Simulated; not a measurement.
**BHLYP/6-31G(d) (spherical functions) run of H2O (water)**

What is the electronic atomisation energy of H2O (water) at BHLYP/6-31G* (spherical functions)? 

The calculation is run with an electronic-structure code.

67 further runs of the same task are left out: 1 that didn't finish, 66 set aside as unsound or not needed.

### 1 Starting point

The species is H2O (3 atoms), meant as a singlet with charge 0. SMILES: `O`. The coordinates come from a PBE0-D4/def2-TZVP relaxation.

Bond lengths: O1–H2 0.960 Å, O1–H3 0.960 Å. Angles: H2–O1–H3 105.1°.

### 2 The energy at BHLYP/6-31G(d) (spherical functions)

The input, in.yaml:

```yaml
crystal:
  periodic: [false, false, false]
  atoms:
    - {symbol: O, position_ang: [-0.302700, 0.200200, -0.140600]}
    - {symbol: H, position_ang: [0.466500, 0.548400, 0.315300]}
    - {symbol: H, position_ang: [-0.163800, -0.748600, -0.174700]}
basis:
  gaussian: {orbitals: 6-31G_st_-spherical.json}
magnetization: {spin_polarized: false, initial_magnetization: 0}
hamiltonian: {xc: {name: BHLYP}}
accuracy: high
```

The basis set 6-31G* is read from a file made from the Basis Set Exchange's data (not shown).

Started as:

```sh
$ dft run in.yaml --threads 1 --pin off --max-ram 2610MiB --events-out events.jsonl --progress --plain --runs-dir runs
```

The program printed:

```text
Warning: RAYON_NUM_THREADS=1 ignored (pool sized by the plan → 1); use --threads N
Functional definition: BHLYP
  name "BHLYP"
  parameter a = 0.5
  exchange = (1 - a)*b88_x + a*exact_x
  correlation = lyp_c
301 factors; integrals over basis functions are off by at most 3.8e-9 eV
mean field evaluation 1: about -2075.4445 eV, gradient 3.9e1 eV
mean field evaluation 2: about -2075.4561 eV, gradient 3.9e1 eV
mean field evaluation 4: about -2078.0332 eV, gradient 7.4e-1 eV
mean field evaluation 8: about -2078.0345 eV, gradient 1.4e-3 eV
mean field evaluation 16: about -2078.0345 eV, gradient 4.5e-8 eV
mean field -2078.03452661 eV, -76.3663603104 hartree, gradient 4.5e-8 eV, S^2 0.000000; 0 other end points of the search recorded, 0 dependent functions left out
reference -2078.03453923 eV, -76.3663607743 hartree; 5, 5 occupied and 13, 13 virtual orbitals, 301 factors
Total energy: -2078.03453923 eV, -76.3663607743 hartree
```

Wall time 0.69 s (1 thread of Arm Neoverse N1, shared host).

### 3 The H atom

The input, run.yaml:

```yaml
crystal:
  periodic: [false, false, false]
  atoms:
    - {symbol: H, position_ang: [0.000000, 0.000000, 0.000000]}
basis:
  gaussian:
    orbitals: "6-31G*"
magnetization:
  spin_polarized: true
  initial_magnetization: 1
hamiltonian:
  xc: {name: BHLYP}
accuracy: high
```

Run the same way, it converges to -0.49683 Eh (log not shown).

### 4 The O atom, same level

The input, run.yaml:

```yaml
basis:
  gaussian:
    orbitals: 6-31G_st_-spherical.json
crystal:
  periodic: [false, false, false]
  atoms:
    - {symbol: O, position_ang: [0.000000, 0.000000, 0.000000]}
magnetization:
  spin_polarized: true
  initial_magnetization: 2
hamiltonian:
  xc: {name: BHLYP}
accuracy: high
```

The basis set 6-31G* is read from a file made from the Basis Set Exchange's data (not shown).

Started as:

```sh
$ dft run run.yaml --threads 1 --pin off --max-ram 2610MiB --events-out events.jsonl --progress --plain --runs-dir runs
```

The program printed:

```text
Warning: RAYON_NUM_THREADS=1 ignored (pool sized by the plan → 1); use --threads N
Functional definition: BHLYP
  name "BHLYP"
  parameter a = 0.5
  exchange = (1 - a)*b88_x + a*exact_x
  correlation = lyp_c
96 factors; integrals over basis functions are off by at most 1.3e-9 eV
mean field evaluation 1: about -2041.9422 eV, gradient 4.2e0 eV
mean field evaluation 2: about -2042.0130 eV, gradient 8.5e-1 eV
mean field evaluation 4: about -2042.0173 eV, gradient 6.3e-2 eV
mean field evaluation 8: about -2042.0172 eV, gradient 4.5e-4 eV
mean field -2042.01724346 eV, -75.0427495683 hartree, gradient 1.8e-8 eV, S^2 2.002919; 0 other end points of the search recorded, 0 dependent functions left out
reference -2042.01725084 eV, -75.0427498394 hartree; 5, 3 occupied and 9, 11 virtual orbitals, 96 factors
Total energy: -2042.01725084 eV, -75.0427498394 hartree
```

It took 0.44 s on 1 thread of Arm Neoverse N1, shared host.

### 5 Summary of results

At BHLYP/6-31G* (spherical functions):

```
                     quantity         value
       molecule: total energy  -76.36636 Eh
         H atom: total energy   -0.49683 Eh
                 H atom: ⟨S²⟩         0.750
         O atom: total energy  -75.04275 Eh
                 O atom: ⟨S²⟩         2.003
electronic atomisation energy      8.978 eV
```

Taking the molecule apart into free atoms costs 8.98 eV (207 kcal/mol), before zero-point energy and without spin-orbit coupling.
